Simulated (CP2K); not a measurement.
**CH2GaNO (SMILES N#[C][GaH][OH]) at GFN1-xTB**

Aim: the energy change on altering one bond length of CH2GaNO at GFN1-xTB, from 2 runs. 

The calculation is run with CP2K 2026.2.

1 further run of the same task is left out (set aside as unsound or not needed).

**1. Starting point**

CH2GaNO has 6 atoms, charge 0, and is taken as a singlet. As SMILES, `N#[C][GaH][OH]`. The shape comes from GFN2-xTB, which is rough for such elements, and wasn't checked as a minimum. This is one conformer, not always the lowest.

Bond lengths: N1–C2 1.146 Å, C2–Ga3 1.985 Å, Ga3–O4 1.690 Å, Ga3–H5 1.540 Å, O4–H6 0.951 Å. Angles: N1–C2–Ga3 177.3°, C2–Ga3–O4 112.1°, C2–Ga3–H5 120.9°, O4–Ga3–H5 127.0°, Ga3–O4–H6 156.5°.

**2. Energy and forces at GFN1-xTB**

File gas.inp:

```
&GLOBAL
 PROJECT_NAME gas
 RUN_TYPE ENERGY_FORCE
 PRINT_LEVEL MEDIUM
&END GLOBAL

&FORCE_EVAL
 METHOD Quickstep
 &DFT
  CHARGE 0
  MULTIPLICITY 1
  &QS
   METHOD XTB
   EPS_DEFAULT 1.0E-10
   &XTB
    GFN_TYPE TBLITE
    &TBLITE
     METHOD GFN1
    &END TBLITE
    CHECK_ATOMIC_CHARGES F
   &END XTB
  &END QS
  &POISSON
   PERIODIC NONE
   POISSON_SOLVER ANALYTIC
  &END POISSON
  &SCF
   SCF_GUESS ATOMIC
   EPS_SCF 1.0E-06
   MAX_SCF 150
   ADDED_MOS 8
   &DIAGONALIZATION
    ALGORITHM STANDARD
   &END DIAGONALIZATION
   &MIXING
    METHOD DIRECT_P_MIXING
    ALPHA 0.4
   &END MIXING
  &END SCF
  &PRINT
   &MOMENTS
    PERIODIC F
    REFERENCE COM
    MAX_MOMENT 1
   &END MOMENTS
   &MO ON
    ENERGIES T
    OCCUPATION_NUMBERS T
    NDIGITS 6
    &EACH
     QS_SCF 0
    &END EACH
    ADD_LAST NUMERIC
   &END MO
   &HIRSHFELD OFF
   &END HIRSHFELD
  &END PRINT
 &END DFT
 &SUBSYS
  &CELL
   ABC [angstrom] 19.8 18.9 19
   PERIODIC NONE
  &END CELL
  &COORD
   N      1.518790    -1.865140     1.378610
   C      0.999460    -1.077100     0.727680
   Ga     0.178360     0.295220    -0.447630
   O     -1.410450     0.651240     0.004930
   H      0.970070     0.912550    -1.616000
   H     -2.256220     1.083230    -0.047590
  &END COORD
  &TOPOLOGY
   &CENTER_COORDINATES
   &END CENTER_COORDINATES
  &END TOPOLOGY
 &END SUBSYS
 &PRINT
  &FORCES ON
  &END FORCES
 &END PRINT
&END FORCE_EVAL
```

The run is started by

```
$ OMP_NUM_THREADS=1 cp2k.psmp -i gas.inp -o gas.out
```

Log, cut to the lines that bear on the results:

```text
CP2K| version string:                                       CP2K version 2026.2
[...]
 GLOBAL| Method name                                                        CP2K
[...]
 GLOBAL| Run type                                                   ENERGY_FORCE
[...]
                             - Atoms:                                          6
[...]
                             - Spherical basis functions:                     25
[...]
 Number of electrons:                                                         20
[...]
  *** SCF run converged in    14 steps ***
[...]
  Fermi energy:                                                -0.27646020299953
[...]
 TB_DIPOLE| Moment [Debye]         -1.15638597       2.16779607      -1.94705423
 TB_DIPOLE| Derivative [a.u.]       0.00000000       0.00000000       0.00000000
[...]
 ENERGY| Total FORCE_EVAL ( QS ) energy [hartree]            -12.389416338892890
 FORCES| Atomic forces [hartree/bohr]
 FORCES|   Atom     x               y               z               |f|
 FORCES|      1  1.01623356E-02 -1.40714514E-02  1.10970194E-02   2.06015205E-02
 FORCES|      2 -1.47546402E-02  1.96543715E-02 -1.51417696E-02   2.88663630E-02
 FORCES|      3  3.11354984E-02 -9.06711968E-03 -6.46010163E-03   3.30660677E-02
 FORCES|      4 -2.16805684E-02  3.83367700E-03  7.35214162E-03   2.32120252E-02
 FORCES|      5 -4.64481788E-03 -1.39485489E-03  4.23408142E-03   6.43796542E-03
 FORCES|      6 -2.17807463E-04  1.04537751E-03 -1.08137116E-03   1.51974268E-03
 FORCES| Sum     1.07878116E-16 -2.92734587E-17  4.41920806E-16
 FORCES| Total atomic force                                       4.55838372E-16
[...]
```

Run time: 0.4 s. Hardware: 1 thread of Arm Neoverse N1, shared host; peak memory 0.14 GiB.

**3. The distorted shape at the same level**

File gas.inp:

```
&GLOBAL
  PROJECT gas
  RUN_TYPE ENERGY_FORCE
  PRINT_LEVEL MEDIUM
&END
&FORCE_EVAL
  METHOD Quickstep
  &DFT
    &QS
      METHOD XTB
      EPS_DEFAULT 1.0E-10
      &XTB
        GFN_TYPE TBLITE
        &TBLITE
          METHOD GFN1
        &END
        CHECK_ATOMIC_CHARGES F
      &END
    &END
    &POISSON
      PERIODIC NONE
      POISSON_SOLVER ANALYTIC
    &END
    &SCF
      SCF_GUESS ATOMIC
      EPS_SCF 1.0E-06
      MAX_SCF 150
      ADDED_MOS 8
      &DIAGONALIZATION
        ALGORITHM STANDARD
      &END
      &MIXING
        METHOD DIRECT_P_MIXING
        ALPHA 0.4
      &END
    &END
    ! extra output
    &PRINT
      &MOMENTS
        PERIODIC F
        REFERENCE COM
        MAX_MOMENT 1
      &END
      &MO ON
        ENERGIES T
        OCCUPATION_NUMBERS T
        NDIGITS 6
        &EACH
          QS_SCF 0
        &END
        ADD_LAST NUMERIC
      &END
      &HIRSHFELD OFF
      &END
    &END
  &END
  &SUBSYS
    &CELL
      ABC 19.8 19.1 19.7
      PERIODIC NONE
    &END
    &COORD
      N      1.043775    -2.235529     2.079616
      C      0.524445    -1.447489     1.428686
      Ga    -0.296655    -0.075169     0.253376
      O     -1.885465     0.280851     0.705936
      H      0.970070     0.912550    -1.616000
      H     -2.731235     0.712841     0.653416
    &END
    &TOPOLOGY
      &CENTER_COORDINATES
      &END
    &END
  &END
  &PRINT
    &FORCES ON
    &END
  &END
&END
```

The run is started by

```
$ OMP_NUM_THREADS=1 cp2k.psmp -i gas.inp -o gas.out
```

Log, cut to the lines that bear on the results:

```text
CP2K| version string:                                       CP2K version 2026.2
[...]
 GLOBAL| Method name                                                        CP2K
[...]
 GLOBAL| Run type                                                   ENERGY_FORCE
[...]
                             - Atoms:                                          6
[...]
                             - Spherical basis functions:                     25
[...]
 Number of electrons:                                                         20
[...]
  *** SCF run converged in    17 steps ***
[...]
  Fermi energy:                                                -0.34274605351250
[...]
 TB_DIPOLE| Moment [Debye]         -1.58307816       1.30097423      -0.68375490
 TB_DIPOLE| Derivative [a.u.]       0.00000000       0.00000000       0.00000000
[...]
 ENERGY| Total FORCE_EVAL ( QS ) energy [hartree]            -12.316045265306819
 FORCES| Atomic forces [hartree/bohr]
 FORCES|   Atom     x               y               z               |f|
 FORCES|      1  6.21920113E-03 -8.84988145E-03  7.06333041E-03   1.29185719E-02
 FORCES|      2 -8.50979360E-03  1.48768000E-02 -1.29055099E-02   2.14543225E-02
 FORCES|      3  4.64474158E-02  8.53831013E-03 -3.57592111E-02   5.92366977E-02
 FORCES|      4 -2.10356567E-02  1.66277755E-03  9.57828424E-03   2.31734161E-02
 FORCES|      5 -2.25309379E-02 -1.86921222E-02  3.45901225E-02   4.53157276E-02
 FORCES|      6 -5.90228799E-04  2.46411596E-03 -2.56701612E-03   3.60691132E-03
 FORCES| Sum     7.83878171E-17  1.99493200E-17 -1.95590072E-16
 FORCES| Total atomic force                                       2.11655620E-16
[...]
```

Wall time 0.42 s (1 thread of Arm Neoverse N1, shared host); peak memory 0.14 GiB.

**4. What came out**

Level: GFN1-xTB.

```
                                                          quantity         value
                                         first shape: total energy  -12.38942 Eh
            first shape: dipole moment (from atomic charges alone)        3.13 D
                                          first shape: HOMO energy     -12.11 eV
                                          first shape: LUMO energy      -6.63 eV
                                        first shape: HOMO–LUMO gap       5.48 eV
                             first shape: largest force on an atom    1.700 eV/Å
                                     distorted shape: total energy  -12.31605 Eh
        distorted shape: dipole moment (from atomic charges alone)        2.16 D
                                      distorted shape: HOMO energy     -11.50 eV
                                      distorted shape: LUMO energy      -8.43 eV
                                    distorted shape: HOMO–LUMO gap       3.07 eV
                         distorted shape: largest force on an atom    3.046 eV/Å
energy change with the Ga3–H5 bond stretched from 1.540 to 2.465 Å      1.997 eV
```

In words: With the Ga3–H5 bond stretched from 1.540 to 2.465 Å the energy rises by 2.00 eV (193 kJ/mol). The first shape isn't relaxed at this level, so the change isn't measured from a minimum. The largest force (first shape) is 1.70 eV/Å: the shape isn't a stationary point for this species at this level. The dipole (first shape) comes from point charges on the atoms alone, without atomic dipoles, so it is partial. The dipole (distorted shape) comes from point charges on the atoms alone, without atomic dipoles, so it is partial.
